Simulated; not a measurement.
# CdPt2: one candidate structure, part 3 of 3

Where does CdPt2 go from the start given, rutile type (P4_2/mnm, No. 136)?

DFT PBE, scalar-relativistic, plane waves, PAW. The steps go on from the part before.

## Step 4: Relaxing cell and atoms

File input.yaml:

```yaml
crystal:
  lattice:
    - [5.5300146537, 0.0, 0.0]
    - [0.0, 5.5300146537, 0.0]
    - [0.0, 0.0, 4.6147459203]
  atoms:
    - { symbol: Cd, position: [0.0, 0.0, 0.0] }
    - { symbol: Cd, position: [0.5, 0.5, 0.5] }
    - { symbol: Pt, position: [0.3303545528, 0.3303545528, 0.0] }
    - { symbol: Pt, position: [0.1696454472, 0.8303545528, 0.5] }
    - { symbol: Pt, position: [0.6696454472, 0.6696454472, 0.0] }
    - { symbol: Pt, position: [0.8303545528, 0.1696454472, 0.5] }
basis:
  ecutwfc: 420
kpoints:
  mp_grid: { grid: [8, 8, 8] }
hamiltonian:
  xc: pbe
scf:
  occupations: { method: gaussian, width: 0.1 }
output:
  forces: true
  stress: true
  eigenvalues: true
relax:
  adjacent_minimum: "off"
  f_tol: 0.01
  max_steps: 80
  cell: { stress_tol: 0.05 }
```

Started as:

```console
$ dft run input.yaml --threads 1 --pin off --max-ram 2560MiB --backend cpu --events-out ev --progress --plain --runs-dir out
```

What it wrote:

```text
Warning: RAYON_NUM_THREADS=1 ignored (pool sized by the plan → 1); use --threads N
Engine: dft, aarch64-unknown-linux-gnu
Pseudopotentials: kind: paw
Pseudopotential: Cd, paw, valence charge 20, recommended cutoff 420 eV (normal), Cd.paw
Pseudopotential: Pt, paw, valence charge 18, recommended cutoff 420 eV (normal), Pt.paw
Functional definition: PBE
  parameter kappa = 0.804
  parameter beta = 0.06672455060314922
  exchange = pbe_x(kappa = kappa, mu = beta*pi^2/3)
  correlation = pbe_c(beta = beta)
Crystal: 6 atoms, lattice volume = 141.124 Å³
Basis set: ecut = 420 eV, 2707 PW (Γ), exchange–correlation on 80×80×64 points (8 copies of the dense FFT grid, shifted against one another)
Bands: 68, of which v1, the nominal top of the filled ones, is band 56 counted from 1 (55 counted from 0)
Symmetry: 16 space group operations
Space group: P42/mnm (ITA 136), of the structure as read, at distance tolerance 5.2e-5 Å
k-points: 75 of 512
Non-local potential: Cd, projectors of the file, l = 0: 3, l = 1: 2, l = 2: 2, l = 3: 1
Non-local potential: Pt, projectors of the file, l = 0: 3, l = 1: 2, l = 2: 2, l = 3: 1
PAW form: soft (Blöchl's): semilocal exchange-correlation on the pseudo side does not see the compensation charge
PAW one-centre angular grid: Cd, 590 points (default); XC on 64 Gauss nodes
PAW one-centre angular grid: Pt, 590 points (default); XC on 64 Gauss nodes
Initial density: superposition of atomic densities (neutral atoms: chi_scale 0, normalization atom), corrected by the library's trained network
Initial wavefunctions: pseudopotential atomic-orbital guess
Functional: x = pbe(κ = 0.804, μ = 0.2195149727645171), c = pbe(β = 0.06672455060314922)
SCF iter   1: F=—  HF=-66595.511310 eV  |F-HF|=—  |Δ(HF+E_count)|=         —  Δρ=3.09e-3  dr2=7.01e-3  ethr=1.77e-3  ⟨swp⟩=5.3  Hψ=17691  notcnv=0  defer=157
preconditioner: auto → LDOS  [metal: Δε(μ)=0.050 eV  Ē_g=8.860 eV  σ=0.100 eV  W_gap=0.27  n_scr=38 (ndim 8)  ℏωp=25.0 eV  f_vac=0.023  D(μ)=5.37/eV (n_scr^D=38)  β→1.0]
SCF iter   2: F=—  HF=-66595.515655 eV  |F-HF|=—  |Δ(HF+E_count)|=   4.34e-3  Δρ=2.17e-3  dr2=6.70e-3  ethr=6.26e-6  ⟨swp⟩=2.5  Hψ=9859  notcnv=0  defer=171
SCF iter   3: F=—  HF=-66595.513799 eV  |F-HF|=—  |Δ(HF+E_count)|=   1.86e-3  Δρ=4.10e-4  dr2=1.60e-4  ethr=5.98e-6  ⟨swp⟩=2.0  Hψ=7084  notcnv=0  defer=171
SCF iter   4: F=—  HF=-66595.513782 eV  |F-HF|=—  |Δ(HF+E_count)|=   1.69e-5  Δρ=7.29e-5  dr2=5.38e-6  ethr=1.43e-7  ⟨swp⟩=2.0  Hψ=8699  notcnv=0  defer=171
SCF iter   5: F=—  HF=-66595.513811 eV  |F-HF|=—  |Δ(HF+E_count)|=   2.89e-5  Δρ=3.04e-5  dr2=1.48e-6  ethr=4.80e-9  ⟨swp⟩=2.0  Hψ=8878  notcnv=0  defer=171
SCF iter   6: F=-66595.513811 eV  HF=-66595.513811 eV  |F-HF|=2.86e-8  |Δ(HF+E_count)|=   6.27e-8  Δρ=5.38e-6  dr2=2.71e-8  ethr=8.93e-11  ⟨swp⟩=7.7  Hψ=21909  notcnv=0
SCF 1 converged in 6 iterations: F = -66595.513811 eV  dr2 = 2.71e-8
relax step   1: F+E_penalty+E_count = -66595.51381079 eV  Δ(F+E_penalty+E_count) = +0.000e0 eV  max|allowed force component| = 1.590e-2 eV/Å  Δτ_max = 0.0000 Å  P = -0.166 GPa  Ω = 141.124 Å³  (6 SCF iters, dr2 threshold 1.00e-7 eV, accepted)
Crystal: 6 atoms, lattice volume = 140.684 Å³
Initial density: handed on by an earlier stage of this run
Initial wavefunctions: those handed on with the density
iter 1 solved again at ethr=7.93e-8 eV; its pass at ethr=3.10e-3 eV (dr2=8.88e-5 eV) is discarded
SCF iter   1: F=—  HF=-66595.514076 eV  |F-HF|=—  |Δ(HF+E_count)|=         —  Δρ=2.59e-4  dr2=1.23e-4  ethr=7.93e-8  ⟨swp⟩=3.6  Hψ=21732  notcnv=0
preconditioner: auto → LDOS  [metal: Δε(μ)=0.044 eV  Ē_g=8.872 eV  σ=0.100 eV  W_gap=0.24  n_scr=38 (ndim 8)  ℏωp=25.0 eV  f_vac=0.016  D(μ)=5.42/eV (n_scr^D=38)  β→1.0]
SCF iter   2: F=—  HF=-66595.514081 eV  |F-HF|=—  |Δ(HF+E_count)|=   5.79e-6  Δρ=2.50e-4  dr2=1.05e-4  ethr=7.93e-8  ⟨swp⟩=2.0  Hψ=8420  notcnv=0
SCF iter   3: F=—  HF=-66595.514055 eV  |F-HF|=—  |Δ(HF+E_count)|=   2.68e-5  Δρ=2.47e-5  dr2=8.76e-7  ethr=7.93e-8  ⟨swp⟩=2.0  Hψ=7103  notcnv=0
SCF iter   4: F=-66595.514054 eV  HF=-66595.514054 eV  |F-HF|=3.73e-8  |Δ(HF+E_count)|=   1.46e-7  Δρ=7.01e-6  dr2=5.53e-8  ethr=2.36e-10  ⟨swp⟩=5.2  Hψ=19793  notcnv=0
SCF 2 converged in 4 iterations: F = -66595.514054 eV  dr2 = 5.53e-8
relax step   2: F+E_penalty+E_count = -66595.51405441 eV  Δ(F+E_penalty+E_count) = -2.436e-4 eV  max|allowed force component| = 1.939e-2 eV/Å  Δτ_max = 0.0011 Å  P = +0.144 GPa  Ω = 140.684 Å³  energy of the carried Pulay correction = +1.437e-4 eV  (4 SCF iters, dr2 threshold 2.65e-7 eV, accepted)
Crystal: 6 atoms, lattice volume = 140.880 Å³
iter 1 solved again at ethr=1.14e-8 eV; its pass at ethr=3.10e-3 eV (dr2=1.27e-5 eV) is discarded
SCF iter   1: F=—  HF=-66595.514131 eV  |F-HF|=—  |Δ(HF+E_count)|=         —  Δρ=1.26e-4  dr2=2.71e-5  ethr=1.14e-8  ⟨swp⟩=2.6  Hψ=19482  notcnv=0
preconditioner: auto → LDOS  [metal: Δε(μ)=0.046 eV  Ē_g=8.864 eV  σ=0.100 eV  W_gap=0.25  n_scr=38 (ndim 8)  ℏωp=25.0 eV  f_vac=0.016  D(μ)=5.41/eV (n_scr^D=38)  β→1.0]
SCF iter   2: F=—  HF=-66595.514138 eV  |F-HF|=—  |Δ(HF+E_count)|=   6.40e-6  Δρ=1.17e-4  dr2=2.26e-5  ethr=1.14e-8  ⟨swp⟩=2.0  Hψ=8609  notcnv=0
SCF iter   3: F=—  HF=-66595.514133 eV  |F-HF|=—  |Δ(HF+E_count)|=   5.21e-6  Δρ=1.15e-5  dr2=1.78e-7  ethr=1.14e-8  ⟨swp⟩=2.0  Hψ=8265  notcnv=0
SCF iter   4: F=-66595.514133 eV  HF=-66595.514133 eV  |F-HF|=6.80e-9  |Δ(HF+E_count)|=   2.56e-8  Δρ=3.28e-6  dr2=1.02e-8  ethr=9.21e-11  ⟨swp⟩=5.1  Hψ=17953  notcnv=0
SCF 3 converged in 4 iterations: F = -66595.514133 eV  dr2 = 1.02e-8
relax step   3: F+E_penalty+E_count = -66595.51413256 eV  Δ(F+E_penalty+E_count) = -7.815e-5 eV  max|allowed force component| = 1.355e-3 eV/Å  Δτ_max = 0.0008 Å  P = +0.003 GPa  Ω = 140.880 Å³  energy of the carried Pulay correction = +7.939e-5 eV  (4 SCF iters, dr2 threshold 1.03e-7 eV, accepted)
Initial wavefunctions: pseudopotential atomic-orbital guess (no wavefunctions were taken with the density)
iter 1 solved again at ethr=2.07e-7 eV; its pass at ethr=3.10e-3 eV (dr2=2.32e-4 eV) is discarded
SCF iter   1: F=—  HF=-66595.514033 eV  |F-HF|=—  |Δ(HF+E_count)|=         —  Δρ=5.56e-6  dr2=1.28e-8  ethr=2.07e-7  ⟨swp⟩=3.0  Hψ=29589  notcnv=0
eigensolver tolerance schedule: the retry pair's looser diagonalisation over-reported the residual by 18135.55 of it (diagonalisation noise at an unbounded share of the residual, at the tolerance the schedule requests for it); recorded, not acted on — ethr = c·dr2/N_el stays at c = 1.0e-1
SCF iter   2: F=—  HF=-66595.514050 eV  |F-HF|=—  |Δ(HF+E_count)|=   1.67e-5  Δρ=2.02e-6  dr2=4.74e-9  ethr=1.14e-11  ⟨swp⟩=3.0  Hψ=11503  notcnv=0
SCF iter   3: F=—  HF=-66595.514050 eV  |F-HF|=—  |Δ(HF+E_count)|=   1.22e-9  Δρ=7.62e-7  dr2=5.30e-10  ethr=4.23e-12  ⟨swp⟩=2.0  Hψ=8687  notcnv=0
SCF iter   4: F=-66595.514050 eV  HF=-66595.514050 eV  |F-HF|=1.46e-11  |Δ(HF+E_count)|=  1.02e-10  Δρ=1.49e-7  dr2=2.10e-11  ethr=1.00e-12  ⟨swp⟩=3.5  Hψ=17889  notcnv=0
SCF 4 converged in 4 iterations: F = -66595.514050 eV  dr2 = 2.10e-11
relax step   4: F+E_penalty+E_count = -66595.51404974 eV  Δ(F+E_penalty+E_count) = +8.282e-5 eV  max|allowed force component| = 1.358e-3 eV/Å  Δτ_max = 0.0000 Å  P = +0.004 GPa  Ω = 140.880 Å³  stress off target by 1.01e-2 GPa  SCF on the basis re-selected at this cell (its energy is not comparable with the rows above)  (4 SCF iters)
basis re-selected at this cell: Δ(F+E_penalty+E_count) = +8.282e-5 eV, ΔP = +0.001 GPa vs the last step (what re-selecting the basis moved, of the pressure what is left beyond the Pulay correction that the steps carried, after the strain that the cell walked since its last selection, with what the two solves' SCF thresholds leave and, on support functions, any second-order correction that the steps lacked; it is no measure of the basis error at this ecutwfc). This SCF's stress stands 1.01e-2 GPa from its target on what of the cell is left free (relax.cell.stress_tol is 5.00e-2 GPa) and its largest allowed force component is 1.36e-3 eV/Å (relax.f_tol is 1.00e-2 eV/Å): within both
SCF converged after 4 iterations
Free energy (F): -66595.514050 eV
Harris-Foulkes:  -66595.514050 eV  (|F-HF|=1.46e-11)
Internal energy: -66595.486981 eV  (E = F + TS)
E sigma→0 (E₀):  -66595.500515 eV
Entropy (-TS):   -0.027069 eV (-4.511 meV/atom)
Fermi energy:    12.012026 eV
--- Per-component energies (eV) ---
  E_band       = -2043.391868
  E_kinetic    = 3563.775404
  E_local      = -16060.578877  (includes V_loc(G=0)·N_el)
  E_nonlocal   = 873.825198
  E_hartree    = 6729.808768
  E_xc         = -1394.378998
  E_vxc        = -1645.679162  (∫ρ·V_xc dr)
  E_paw        = -45983.329353  (= ΣΔE_a)
  E_vpaw       = -2234.352540  (= ΣTr[D̂ρ^β])
  E_aug_tail   = 0.000847  (compensation charges beyond the density's cutoff)
  E_ewald      = -14324.609969
  E_smearing   = -0.027069  (= −TS)
  E_closure    = 0.000000  (closes the sum)
  Σ components = -66595.514050   (vs F -66595.514050, Δ=0.00e0)
--- Forces (eV/Å), atoms counted from 1 ---
  atom   1  Cd     0.00000000     0.00000000    -0.00000000
  atom   2  Cd     0.00000000     0.00000000     0.00000000
  atom   3  Pt    -0.00135781    -0.00135781    -0.00000000
  atom   4  Pt     0.00135781    -0.00135781     0.00000000
  atom   5  Pt     0.00135781     0.00135781     0.00000000
  atom   6  Pt    -0.00135781     0.00135781    -0.00000000
  max |Σ_I F_I| component: 3.47e-18 eV/Å
--- Stress (GPa, compression-positive) ---
        0.010120       0.000000      -0.000000
        0.000000       0.010120      -0.000000
       -0.000000      -0.000000      -0.009559
  P = ⅓ Tr σ = 0.0036 GPa (0.036 kbar)
--- Band table (eV; the first three rows and the last of 75) ---
  k-point 0: bands = ["-89.6925", "-89.6925", "-84.6651", "-84.6649", "-84.6543", "-84.6543", "-50.7938", "-50.7938", "-50.7416", "-50.7414", "-50.7175", "-50.7175", "-39.2302", "-39.2233", "-39.0214", "-39.0214", "-38.9653", "-38.9568", "-38.9427", "-38.9427", "-38.7498", "-38.7498", "-38.7351", "-38.7283", "3.5501", "3.9313", "4.1046", "4.1869", "4.1869", "4.2728", "4.2728", "4.3345", "4.3438", "4.3723", "5.5113", "8.1066", "8.6363", "8.9909", "8.9909", "9.7230", "10.0025", "10.2234", "10.4273", "10.6592", "10.6592", "10.8683", "10.8683", "10.9326", "11.1927", "11.2954", "11.2954", "11.4336", "11.6004", "11.6991", "11.7861", "11.7861", "12.9171", "12.9171", "13.9782", "15.4499", "16.0315", "18.2246", "18.2246", "19.7847", "20.1268", "21.0061", "21.0248", "21.1880"]
  k-point 1: bands = ["-89.6925", "-89.6925", "-84.6651", "-84.6649", "-84.6543", "-84.6543", "-50.7938", "-50.7938", "-50.7416", "-50.7413", "-50.7176", "-50.7176", "-39.2298", "-39.2234", "-39.0214", "-39.0214", "-38.9653", "-38.9575", "-38.9426", "-38.9426", "-38.7498", "-38.7498", "-38.7348", "-38.7286", "3.5667", "3.9247", "4.1277", "4.1687", "4.1687", "4.2559", "4.2559", "4.3317", "4.3386", "4.3665", "5.6028", "8.0851", "8.6797", "9.1034", "9.1034", "9.7351", "9.9872", "10.1898", "10.4575", "10.6385", "10.6385", "10.8109", "10.8109", "10.9121", "11.2676", "11.3286", "11.3864", "11.3864", "11.6106", "11.7608", "11.7719", "11.7719", "12.9557", "12.9557", "13.1297", "15.6006", "17.0390", "18.1112", "18.2874", "18.2874", "19.5870", "19.5870", "20.9908", "21.1693"]
  k-point 2: bands = ["-89.6925", "-89.6925", "-84.6651", "-84.6649", "-84.6543", "-84.6543", "-50.7938", "-50.7938", "-50.7414", "-50.7412", "-50.7177", "-50.7177", "-39.2287", "-39.2238", "-39.0215", "-39.0215", "-38.9653", "-38.9593", "-38.9422", "-38.9422", "-38.7499", "-38.7499", "-38.7341", "-38.7293", "3.6137", "3.8982", "4.1096", "4.1096", "4.1755", "4.2348", "4.2348", "4.3229", "4.3256", "4.3519", "5.9047", "7.9790", "8.7954", "9.3738", "9.3738", "9.7838", "9.9695", "10.0735", "10.4410", "10.4410", "10.5417", "10.8409", "10.9364", "10.9364", "11.0991", "11.1489", "11.5017", "11.5017", "11.6415", "11.7466", "11.7466", "11.8161", "12.4689", "13.0821", "13.0821", "16.0448", "16.4146", "17.6226", "17.6226", "18.4414", "18.9729", "18.9729", "20.0019", "20.8500"]
  k-point 74: bands = ["-89.6925", "-89.6925", "-84.6650", "-84.6650", "-84.6543", "-84.6543", "-50.7938", "-50.7938", "-50.7410", "-50.7410", "-50.7178", "-50.7178", "-39.2258", "-39.2258", "-39.0216", "-39.0216", "-38.9634", "-38.9634", "-38.9418", "-38.9418", "-38.7509", "-38.7509", "-38.7306", "-38.7306", "3.7810", "3.7810", "4.0059", "4.0059", "4.2209", "4.2209", "4.2327", "4.2327", "4.3446", "4.3446", "7.3433", "7.3433", "9.5275", "9.5275", "10.0095", "10.0095", "10.0365", "10.0365", "10.0605", "10.0605", "10.9088", "10.9088", "11.0663", "11.0663", "11.1979", "11.1979", "11.2595", "11.2595", "11.4330", "11.4330", "11.9096", "11.9096", "12.6886", "12.6886", "13.0049", "13.0049", "13.2270", "13.2270", "21.3052", "21.3052", "22.0718", "22.0718", "22.4011", "22.4011"]
--- Relaxed structure (3 steps of the walk, 3 accepted, 1 SCFs on fresh bases) ---
  F+E_penalty+E_count = -66595.51404974 eV   max|allowed force component| = 1.358e-3 eV/Å   (the final SCF, on the basis selected at the relaxed cell)
  cell:  # Å, volume = 140.8805 Å³
    - [5.529402767465642, -3.5799038591450193e-34, 4.50045056578231e-33]
    - [-3.5799038591450193e-34, 5.529402767465642, 5.11414837020717e-34]
    - [4.097000990580491e-33, 4.267709365188012e-34, 4.607807266152342]
  atoms:
    - { symbol: Cd, position: [-6.535257983810738e-21, -9.802886975716188e-21, 8.04253920171397e-36] }
    - { symbol: Cd, position: [0.5, 0.5, 0.5] }
    - { symbol: Pt, position: [0.33039151671243233, 0.33039151671243233, 1.8606523126127452e-34] }
    - { symbol: Pt, position: [0.1696084832875677, 0.8303915167124324, 0.5] }
    - { symbol: Pt, position: [0.6696084832875677, 0.6696084832875677, -1.4780882857204063e-34] }
    - { symbol: Pt, position: [0.8303915167124324, 0.1696084832875677, 0.5] }
```

Wall time 2 min (1 thread of Arm Neoverse V2, shared host); peak memory 0.74 GiB.

The steps of the relaxation:

| step | E - E(step 1) (eV/cell) | largest force component (eV/Å) | pressure (GPa) | volume (Å³) |
| --- | --- | --- | --- | --- |
| 1 | 0.0000 | 0.0159 | -0.17 | 141.12 |
| 2 | -0.0002 | 0.0194 | 0.14 | 140.68 |
| 3 | -0.0003 | 0.0014 | 0.00 | 140.88 |
| 4 | -0.0002 | 0.0014 | 0.00 | 140.88 |

Step 1 is the start. Step 4 repeats the geometry before it on a plane-wave basis chosen anew for that cell, so its energy need not be comparable with the rows above.

|  | before | after | change |
| --- | --- | --- | --- |
| a (Å) | 5.530 | 5.529 | 0.0 % |
| b (Å) | 5.530 | 5.529 | 0.0 % |
| c (Å) | 4.615 | 4.608 | -0.2 % |
| volume (Å³/atom) | 23.52 | 23.48 | -0.2 % |
| shortest distance (Å) | 2.584 | 2.584 | 0.0 % |
| space group (0.01 Å) | P4_2/mnm | P4_2/mnm | same |

The run keeps the 16 symmetry operations of the start, so it could not have lowered the symmetry.

## Step 5: Results

What follows sums up all 3 parts. Changes of volume or cell count from the first structure of part 1.

Formation energies count from the elements, computed with the same settings in runs not shown here.

```
                          quantity                                                                      value
                              cell  a = 5.529 Å, b = 5.529 Å, c = 4.608 Å, α = 90.00°, β = 90.00°, γ = 90.00°
                       space group                                                         P4_2/mnm (No. 136)
                            volume                                                              23.48 Å³/atom
                   gap on the mesh                                                               none (metal)
formation energy from the elements                                                             +0.913 eV/atom
```

What this shows: The space group stayed P4_2/mnm, and from the first guess the volume went from 19.23 to 23.48 Å³/atom. The formation energy of +0.91 eV/atom is positive, so the elements lie lower than this structure; another structure of the compound can lie lower. Spin-orbit coupling is left out for Pt.
